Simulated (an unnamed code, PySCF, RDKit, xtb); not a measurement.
# CH4Se: from the formula to a structure

Only the formula CH4Se is given. Aim: find the structure of lowest free energy at 298.15 K, then its properties.

The funnel: GFN2-xTB relaxations, single points with a density functional, relaxations at PBE0-D3(BJ)/def2-SVP, harmonic vibrations, and a last energy at a higher level. All values are calculated.

4 further runs of the same task are left out: 4 set aside as unsound or not needed.

## Step 1: Candidates

A program enumerates the bonding patterns with one Lewis structure each (two rings at most, one unusual centre or charged pair), with their diastereomers. O–O, O–halogen and N–halogen bonds and N–N–N chains are not drawn. That gives 1 candidate.

```
label  SMILES     spin
 c367  C[SeH]  singlet
```

Candidates are built by distance geometry, with a force field where one applies, in up to four conformers (letters a to d). 16 starts with atoms placed at random are added, to find patterns that the rules miss.

## Step 2: Cheap relaxation of all starts

All 17 starts are relaxed the same way. One of them, c232 (atoms placed at random), in full:

Input file start.xyz:

```xyz
6
c232
C      1.744870     0.766180    -0.875170
Se     0.344850    -0.295180     1.090440
H      1.335580    -0.352460    -1.559940
H      0.837990     0.029390    -0.523130
H      2.085630    -0.012190     0.016680
H     -0.541110    -1.207660     0.766460
```

Command:

```bash
$ xtb start.xyz --gfn 2 --opt
```

Output (excerpt; [...] marks lines left out):

```text
* xtb version 6.7.1
[...]
          :  # basis functions                  18          :
[...]
          :  # electrons                        14          :
[...]
          :  Hamiltonian                  GFN2-xTB          :
[...]
          :  net charge                          0          :
          :  unpaired electrons                  0          :
[...]
   *** convergence criteria satisfied after 12 iterations ***
[...]
   *** GEOMETRY OPTIMIZATION CONVERGED AFTER 19 ITERATIONS ***
[...]
   *** convergence criteria satisfied after 3 iterations ***
[...]
         ::                     SUMMARY                     ::
         :::::::::::::::::::::::::::::::::::::::::::::::::::::
         :: total energy              -7.337683403439 Eh    ::
         :: gradient norm              0.000595100838 Eh/a0 ::
         :: HOMO-LUMO gap              4.176725804892 eV    ::
         ::.................................................::
         :: SCC energy                -7.400801484890 Eh    ::
         :: -> isotropic ES            0.003115224620 Eh    ::
         :: -> anisotropic ES          0.000830259832 Eh    ::
         :: -> anisotropic XC          0.004370249538 Eh    ::
         :: -> dispersion             -0.001897264425 Eh    ::
         :: repulsion energy           0.063118081450 Eh    ::
         :: add. restraining           0.000000000000 Eh    ::
         :: total charge               0.000000000000 e     ::
         :::::::::::::::::::::::::::::::::::::::::::::::::::::
[...]
         7        2.0000           -0.3728749             -10.1464 (HOMO)
         8                         -0.2193830              -5.9697 (LUMO)
[...]
     #   Z          covCN         q      C6AA      α(0)
     1   6 C        3.742    -0.059    21.709     6.647
     2  34 Se       1.892    -0.269   244.929    27.271
     3   1 H        0.925     0.062     2.174     2.306
     4   1 H        0.925     0.062     2.172     2.305
     5   1 H        0.925     0.063     2.159     2.298
     6   1 H        0.925     0.140     1.459     1.889
[...]
     #   Z sym  total        # sym  WBO       # sym  WBO       # sym  WBO
 ---------------------------------------------------------------------------
     1   6 C    3.982 --     2 Se   1.057     3 H    0.973     4 H    0.973
                             5 H    0.971
     2  34 Se   2.091 --     1 C    1.057     6 H    0.967
     3   1 H    0.996 --     1 C    0.973
     4   1 H    0.996 --     1 C    0.973
     5   1 H    0.996 --     1 C    0.971
     6   1 H    0.980 --     2 Se   0.967
 ---------------------------------------------------------------------------
[...]
molecular dipole:
                 x           y           z       tot (Debye)
 q only:       -0.110       0.113      -0.659
   full:       -0.008       0.214      -0.876       2.293
molecular quadrupole (traceless):
[...]
          | TOTAL ENERGY               -7.337683403439 Eh   |
          | GRADIENT NORM               0.000595100838 Eh/α |
          | HOMO-LUMO GAP               4.176725804892 eV   |
           -------------------------------------------------
[...]
```

## Step 3: Distinct minima at GFN2-xTB

17 of the 17 relaxations converged; 11 ended on a minimum already found. 6 distinct structures remain:

```
label             start      SMILES after     spin  energy (kcal/mol)        note
 c893  random and drawn            C[SeH]  singlet                0.0            
 c511            random     C=[Se].[H][H]  singlet               43.3  fell apart
 c380            random     [CH2][SeH2] ‡  singlet               60.4            
 c903            random     [CH2][SeH2] ‡  singlet               67.7            
 c448            random  [CH][SeH].[H][H]  singlet               89.0  fell apart
 c561            random      [CH][SeH3] ‡  singlet              128.2
```

‡ marks the bonded skeleton alone, with all bonds drawn single: no Lewis structure was assigned that passes a check against the bond lengths.

## Step 4: Single points on the low minima

A choice of the minima (the low ones first, few conformers of a pattern, up to a cap) and the lowest that fell apart get a single point at r2SCAN-D4/def2-SVP on the tight-binding geometry, and one at HF/STO-3G for comparison. The lowest singlets are also tried as triplets at the same geometry (label ending in t). The first, c893:

Input file input.yaml:

```yaml
crystal:
  periodic: [false, false, false]
  atoms:
    - {symbol: C, position_ang: [0.012096, -0.406871, 0.789961]}
    - {symbol: Se, position_ang: [1.067890, 1.053112, 0.024446]}
    - {symbol: H, position_ang: [-0.665536, -0.742239, 0.009336]}
    - {symbol: H, position_ang: [-0.554510, -0.038685, 1.640445]}
    - {symbol: H, position_ang: [1.845819, 1.295839, 1.219344]}
    - {symbol: H, position_ang: [0.672321, -1.218476, 1.082628]}
basis:
  gaussian:
    orbitals: def2-SVP
hamiltonian:
  xc: {name: r2SCAN}
  dispersion: d4
scf:
  lower_state_search: off
```

Command:

```bash
$ dft run input.yaml --threads 1 --pin off --max-ram 2610MiB --events-out events.jsonl --progress --plain --runs-dir runs
```

Output:

```text
Warning: RAYON_NUM_THREADS=1 ignored (pool sized by the plan → 1); use --threads N
Functional definition: r2SCAN
  name "r2SCAN"
  parameter k0 = 0.174
  parameter k1 = 0.065
  parameter a1 = 4.9479
  exchange = r2scan_x(k0 = k0, k1 = k1, a1 = a1)
  correlation = r2scan_c
these checks for a lower state are left out or cut short: stability, starts, cluster_reference, orbital_swaps, neighbouring_geometries, increment
736 factors; their error is unknown
mean field evaluation 1: about -66437.9524 eV, gradient 4.1e1 eV
mean field evaluation 2: about -66432.8945 eV, gradient 5.6e1 eV
mean field evaluation 4: about -66442.1352 eV, gradient 1.6e0 eV
mean field evaluation 8: about -66442.0368 eV, gradient 2.7e-2 eV
mean field -66442.03678127 eV, -2441.6998156816 hartree, gradient 8.7e-6 eV, S^2 0.000000; 0 other end points of the search recorded, 0 dependent functions left out
reference -66442.03678843 eV, -2441.6998159448 hartree; 22, 22 occupied and 44, 44 virtual orbitals, 736 factors
Total energy: -66442.05337674 eV, -2441.7004255539 hartree
Checks for a lower state left out: stability, starts, cluster_reference, orbital_swaps, neighbouring_geometries, increment
```

Wall time 3.3 s (1 thread of AMD EPYC (Zen 3), shared host).

Relative energies in kcal/mol, each column from its lowest structure that stays in one piece:

```
label         SMILES     spin  GFN2-xTB  HF/STO-3G  r2SCAN-D4/def2-SVP
 c893         C[SeH]  singlet       0.0        0.0                 0.0
 c511  C=[Se].[H][H]  singlet      43.3       71.9                46.5
 c380  [CH2][SeH2] ‡  singlet      60.4      140.4                70.5
 c903  [CH2][SeH2] ‡  singlet      67.7      138.4                84.7
c893t         C[SeH]  triplet         –          –               108.3
c380t  [CH2][SeH2] ‡  triplet         –          –               134.6
 c561   [CH][SeH3] ‡  singlet     128.2      328.7               163.5
```

‡ marks the bonded skeleton alone, with all bonds drawn single: no Lewis structure was assigned that passes a check against the bond lengths.

## Step 5: Refinement at PBE0-D3(BJ)/def2-SVP

3 candidates are relaxed at PBE0-D3(BJ)/def2-SVP (chosen among the lowest in one piece). The first, c893:

input.yaml: that of step 4 with these lines changed.

```diff
@@ -13,5 +13,7 @@
 hamiltonian:
-  xc: {name: r2SCAN}
-  dispersion: d4
+  xc: {name: PBE0}
+  dispersion: d3bj
 scf:
-  lower_state_search: off
+  lower_state_search: "off"
+relax:
+  f_tol: 0.003
```

Command:

```bash
$ dft run input.yaml --threads 1 --pin off --max-ram 2610MiB --events-out events.jsonl --progress --plain --runs-dir runs
```

Output (excerpt; [...] marks lines left out):

```text
Warning: RAYON_NUM_THREADS=1 ignored (pool sized by the plan → 1); use --threads N
[...]
Functional definition: PBE0
  name "PBE0"
[...]
711 factors; integrals over basis functions are off by at most 2.6e-4 eV
[...]
mean field -66433.83409263 eV, -2441.3983724340 hartree, gradient 5.6e-6 eV, S^2 0.000000; 0 other end points of the search recorded, 0 dependent functions left out
[...]
reference -66433.83411208 eV, -2441.3983731490 hartree; 22, 22 occupied and 44, 44 virtual orbitals, 711 factors
relax step   1: F+E_penalty+E_count = -66433.90780227 eV  Δ(F+E_penalty+E_count) = +0.000e0 eV  max|allowed force component| = 5.152e-1 eV/Å  Δτ_max = 0.0000 Å  (12 SCF iters, accepted)
[...]
relax step   4: F+E_penalty+E_count = -66433.92414769 eV  Δ(F+E_penalty+E_count) = -3.154e-4 eV  max|allowed force component| = 9.173e-3 eV/Å  Δτ_max = 0.0083 Å  (12 SCF iters, accepted)
[...]
relax step   5: F+E_penalty+E_count = -66433.92415979 eV  Δ(F+E_penalty+E_count) = -1.210e-5 eV  max|allowed force component| = 1.518e-3 eV/Å  Δτ_max = 0.0008 Å  (9 SCF iters, accepted)
Total energy: -66433.92417927 eV, -2441.4016830572 hartree
Atom 0 at     0.020825    -0.398583     0.791591 Å, force    -0.000324     0.000115    -0.001146 eV/Å
Atom 1 at     1.062245     1.051997     0.013995 Å, force    -0.000387    -0.001188     0.001518 eV/Å
Atom 2 at    -0.664278    -0.738171     0.003463 Å, force     0.000707     0.000327     0.000938 eV/Å
Atom 3 at    -0.567891    -0.046906     1.648132 Å, force     0.000069     0.000143    -0.000342 eV/Å
Atom 4 at     1.859958     1.309138     1.222685 Å, force    -0.000011     0.000338    -0.000613 eV/Å
Atom 5 at     0.667221    -1.234795     1.086294 Å, force    -0.000053     0.000264    -0.000355 eV/Å
Dipole moment:    -0.078628    -0.181995     0.211817 e Å
Checks for a lower state left out: stability, starts, cluster_reference, orbital_swaps, neighbouring_geometries, increment
```

Run time: 18 s. Hardware: 1 thread of AMD EPYC (Zen 3), shared host.

Energy change by step (eV): 0.0000, -0.0146, -0.0160, -0.0163, -0.0164.

After the run. Bond lengths: C1–Se2 1.948 Å, C1–H3 1.098 Å, C1–H4 1.097 Å, Se2–H5 1.471 Å, C1–H6 1.097 Å. Angles: C1–Se2–H5 95.3°, Se2–C1–H3 106.1°, Se2–C1–H4 111.1°, Se2–C1–H6 111.1°, H3–C1–H4 108.9°, H3–C1–H6 108.9°, H4–C1–H6 110.5°.

## Step 6: After refinement

```
label     spin  r2SCAN-D4/def2-SVP (kcal/mol)  PBE0-D3(BJ)/def2-SVP, relaxed (kcal/mol)  time                  note
 c893  singlet                            0.0                                       0.0  18 s                      
 c380  singlet                           70.5                                      72.0  36 s                      
 c903  singlet                           84.7                                      72.0  70 s  same minimum as c380
```

c893: Bond lengths: C1–Se2 1.948 Å, C1–H3 1.098 Å, C1–H4 1.097 Å, Se2–H5 1.471 Å, C1–H6 1.097 Å. Angles: C1–Se2–H5 95.3°, Se2–C1–H3 106.1°, Se2–C1–H4 111.1°, Se2–C1–H6 111.1°, H3–C1–H4 108.9°, H3–C1–H6 108.9°, H4–C1–H6 110.5°.

c380: Bond lengths: C1–Se2 1.797 Å, C1–H3 1.093 Å, Se2–H4 1.487 Å, Se2–H5 1.556 Å, C1–H6 1.094 Å. Angles: C1–Se2–H4 102.8°, C1–Se2–H5 118.0°, Se2–C1–H3 118.2°, Se2–C1–H6 109.2°, H4–Se2–H5 87.1°, H3–C1–H6 117.0°.

c903: Bond lengths: C1–Se2 1.797 Å, C1–H3 1.093 Å, Se2–H4 1.556 Å, Se2–H5 1.487 Å, C1–H6 1.094 Å. Angles: C1–Se2–H4 118.0°, C1–Se2–H5 102.8°, Se2–C1–H3 118.2°, Se2–C1–H6 109.3°, H4–Se2–H5 87.0°, H3–C1–H6 117.0°.

## Step 7: Vibrations and thermal terms

The lowest few in one piece go on as finalists. Harmonic vibrations at PBE0-D3(BJ)/def2-SVP test each finalist and give the zero-point energy and the thermal terms. The first, c893:

Input file input.yaml:

```yaml
crystal:
  periodic: [false, false, false]
  atoms:
    - {symbol: C, position_ang: [0.020825, -0.398583, 0.791591]}
    - {symbol: Se, position_ang: [1.062245, 1.051997, 0.013995]}
    - {symbol: H, position_ang: [-0.664278, -0.738171, 0.003463]}
    - {symbol: H, position_ang: [-0.567891, -0.046906, 1.648132]}
    - {symbol: H, position_ang: [1.859958, 1.309138, 1.222685]}
    - {symbol: H, position_ang: [0.667221, -1.234795, 1.086294]}
basis:
  gaussian: {orbitals: def2-SVP}
hamiltonian: {xc: pbe0, dispersion: d3bj}
scf: {lower_state_search: "off"}
phonons: {}
```

Command:

```bash
$ dft run input.yaml --threads 1 --pin off --max-ram 2610MiB --events-out events.jsonl --progress --plain --runs-dir runs
```

Output (excerpt; [...] marks lines left out):

```text
Warning: RAYON_NUM_THREADS=1 ignored (pool sized by the plan → 1); use --threads N
[... 2 set-up lines as earlier in the session ...]
[...]
711 factors; integrals over basis functions are off by at most 2.5e-4 eV
[...]
mean field -66433.85055908 eV, -2441.3989775651 hartree, gradient 5.9e-6 eV, S^2 0.000000; 0 other end points of the search recorded, 0 dependent functions left out
[...]
reference -66433.85057857 eV, -2441.3989782811 hartree; 22, 22 occupied and 44, 44 virtual orbitals, 711 factors
[...]
711 factors; integrals over basis functions are off by at most 2.5e-4 eV
[...]
mean field -66433.85040689 eV, -2441.3989719721 hartree, gradient 1.4e-6 eV, S^2 0.000000; 0 other end points of the search recorded, 0 dependent functions left out
[...]
reference -66433.85042637 eV, -2441.3989726881 hartree; 22, 22 occupied and 44, 44 virtual orbitals, 711 factors
[...]
reference -66433.85055825 eV, -2441.3989775343 hartree; 22, 22 occupied and 44, 44 virtual orbitals, 711 factors
Total energy: -66433.92417903 eV, -2441.4016830483 hartree
Atom 0 at     0.020825    -0.398583     0.791591 Å, force    -0.000320     0.000127    -0.001115 eV/Å
Atom 1 at     1.062245     1.051997     0.013995 Å, force    -0.000391    -0.001185     0.001506 eV/Å
Atom 2 at    -0.664278    -0.738171     0.003463 Å, force     0.000692     0.000320     0.000918 eV/Å
Atom 3 at    -0.567891    -0.046906     1.648132 Å, force     0.000076     0.000139    -0.000351 eV/Å
Atom 4 at     1.859958     1.309138     1.222685 Å, force    -0.000006     0.000340    -0.000605 eV/Å
Atom 5 at     0.667221    -1.234795     1.086294 Å, force    -0.000051     0.000260    -0.000353 eV/Å
Dipole moment:    -0.078629    -0.181995     0.211817 e Å
Vibrations: 211.07 611.84 726.66 912.64 1006.44 1302.53 1440.91 1453.05 2454.28 3081.31 3201.11 3204.53 cm⁻¹, zero-point energy 1.215439 eV
Checks for a lower state left out: stability, starts, cluster_reference, orbital_swaps, neighbouring_geometries, increment
```

Wall time 2.2 min (1 thread of AMD EPYC (Zen 3), shared host).

## Step 8: Thermal terms of the finalists

At 298.15 K and 1 atm, ideal gas, rigid rotor and harmonic oscillator:

```
label         SMILES     spin  point group  lowest mode (cm⁻¹)  zero-point (kcal/mol)  G − E (kcal/mol)
 c893         C[SeH]  singlet           Cs                 211                   28.0              11.9
 c380  [CH2][SeH2] ‡  singlet           C1                 393                   25.0               8.7
```

Chiral structures get −RT ln 2 for their mirror image.

‡ marks the bonded skeleton alone, with all bonds drawn single: no Lewis structure was assigned that passes a check against the bond lengths.

## Step 9: The final energy

Single points at CCSD(T)/def2-TZVPP on the refined geometries decide the order.

c893, CCSD(T)/def2-TZVPP:

input.yaml: that of step 7 with these lines changed.

```diff
@@ -10,5 +10,4 @@
 basis:
-  gaussian: {orbitals: def2-SVP}
-hamiltonian: {xc: pbe0, dispersion: d3bj}
-scf: {lower_state_search: "off"}
-phonons: {}
+  gaussian: {orbitals: def2-TZVPP}
+magnetization: {spin_polarized: false, initial_magnetization: 0}
+correlation: {method: ccsd_t, frozen_orbitals: {Se: 9, C: 1, H: 0}}
```

Command:

```bash
$ dft run input.yaml --threads 1 --pin off --max-ram 2610MiB --events-out events.jsonl --progress --plain --runs-dir runs
```

Output (excerpt; [...] marks lines left out):

```text
Warning: RAYON_NUM_THREADS=1 ignored (pool sized by the plan → 1); use --threads N
Functional definition: HF
  name "HF"
[...]
812 factors; integrals over basis functions are off by at most 8.7e-4 eV
[...]
mean field -66397.15022588 eV, -2440.0502651964 hartree, gradient 1.8e-6 eV, S^2 0.000000; 0 other end points of the search recorded, 0 dependent functions left out
10 core orbitals not correlated: weight in the atoms' cores, before any rotation towards them, 1.000 or more for the frozen orbitals, at most 0.000 for the correlated occupied ones
reference -66397.15022588 eV, -2440.0502651964 hartree; 12, 12 occupied and 113, 113 virtual orbitals, 812 factors
second order -12.55485616 eV of doubles, -0.00000000 eV of singles
cycle   1  -12.81451640 eV  change   -2.6e-1 eV  update   7.0e-2
[...]
cycle   8  -13.18744246 eV  change   -1.1e-5 eV  update   1.8e-5
perturbative correction -0.47390135 eV, -0.0174155536 hartree
Total energy: -66410.81156970 eV, -2440.5523103214 hartree
```

Run time: 57 s. Hardware: 1 thread of AMD EPYC (Zen 3), shared host; peak memory 0.73 GiB.

## Step 10: c380 at CCSD(T)/def2-TZVPP

Input file input.yaml:

```yaml
crystal:
  periodic: [false, false, false]
  atoms:
    - {symbol: C, position_ang: [-0.539690, -0.261172, -1.028648]}
    - {symbol: Se, position_ang: [0.122905, 0.521462, 0.446859]}
    - {symbol: H, position_ang: [0.165191, -0.622790, -1.782013]}
    - {symbol: H, position_ang: [1.035101, -0.519447, 0.989715]}
    - {symbol: H, position_ang: [1.378076, 1.427286, 0.292683]}
    - {symbol: H, position_ang: [-1.398922, 0.313742, -1.386796]}
basis:
  gaussian:
    orbitals: def2-TZVPP
correlation:
  method: ccsd_t
  frozen_orbitals: {Se: 9, C: 1, H: 0}
```

Command:

```bash
$ dft run input.yaml --threads 1 --pin off --max-ram 2610MiB --events-out events.jsonl --progress --plain --runs-dir runs
```

Output (excerpt; [...] marks lines left out):

```text
Warning: RAYON_NUM_THREADS=1 ignored (pool sized by the plan → 1); use --threads N
[... 2 set-up lines as earlier in the session ...]
[...]
815 factors; integrals over basis functions are off by at most 8.6e-4 eV
[...]
mean field -66393.66364639 eV, -2439.9221357633 hartree, gradient 1.4e-6 eV, S^2 0.000000; 0 other end points of the search recorded, 0 dependent functions left out
10 core orbitals not correlated: weight in the atoms' cores, before any rotation towards them, 1.000 or more for the frozen orbitals, at most 0.000 for the correlated occupied ones
reference -66393.66364639 eV, -2439.9221357633 hartree; 12, 12 occupied and 113, 113 virtual orbitals, 815 factors
second order -12.90001511 eV of doubles, -0.00000000 eV of singles
cycle   1  -13.05778702 eV  change   -1.6e-1 eV  update   8.3e-2
[...]
cycle  10  -13.48325803 eV  change    1.6e-5 eV  update   1.6e-5
perturbative correction -0.55225256 eV, -0.0202949073 hartree
Total energy: -66407.69915698 eV, -2440.4379312639 hartree
```

Run time: 57 s. Hardware: 1 thread of AMD EPYC (Zen 3), shared host; peak memory 0.73 GiB.

## Step 11: Free energies and the winner

Energies in kcal/mol from c893; G adds the thermal terms to the CCSD(T)/def2-TZVPP energy. The columns left of the relaxed level are at the tight-binding geometries.

```
label         SMILES     spin  GFN2-xTB  HF/STO-3G  r2SCAN-D4/def2-SVP  PBE0-D3(BJ)/def2-SVP  HF/def2-TZVPP  MP2/def2-TZVPP  CCSD(T)/def2-TZVPP     G  share at equilibrium     T1
 c893         C[SeH]  singlet       0.0        0.0                 0.0                   0.0            0.0             0.0                 0.0   0.0               100.0 %  0.008
 c380  [CH2][SeH2] ‡  singlet      60.4      140.4                70.5                  72.0           80.4            72.4                71.8  68.5               < 0.1 %  0.013
```

‡ marks the bonded skeleton alone, with all bonds drawn single: no Lewis structure was assigned that passes a check against the bond lengths.

Lowest found: c893, `C[SeH]`, a singlet of point group Cs. Bond lengths: C1–Se2 1.948 Å, C1–H3 1.098 Å, C1–H4 1.097 Å, Se2–H5 1.471 Å, C1–H6 1.097 Å. Angles: C1–Se2–H5 95.3°, Se2–C1–H3 106.1°, Se2–C1–H4 111.1°, Se2–C1–H6 111.1°, H3–C1–H4 108.9°, H3–C1–H6 108.9°, H4–C1–H6 110.5°.

```xyz
6

C     0.0208   -0.3986    0.7916
Se    1.0622    1.0520    0.0140
H    -0.6643   -0.7382    0.0035
H    -0.5679   -0.0469    1.6481
H     1.8600    1.3091    1.2227
H     0.6672   -1.2348    1.0863
```

[end of part 1 of 2]
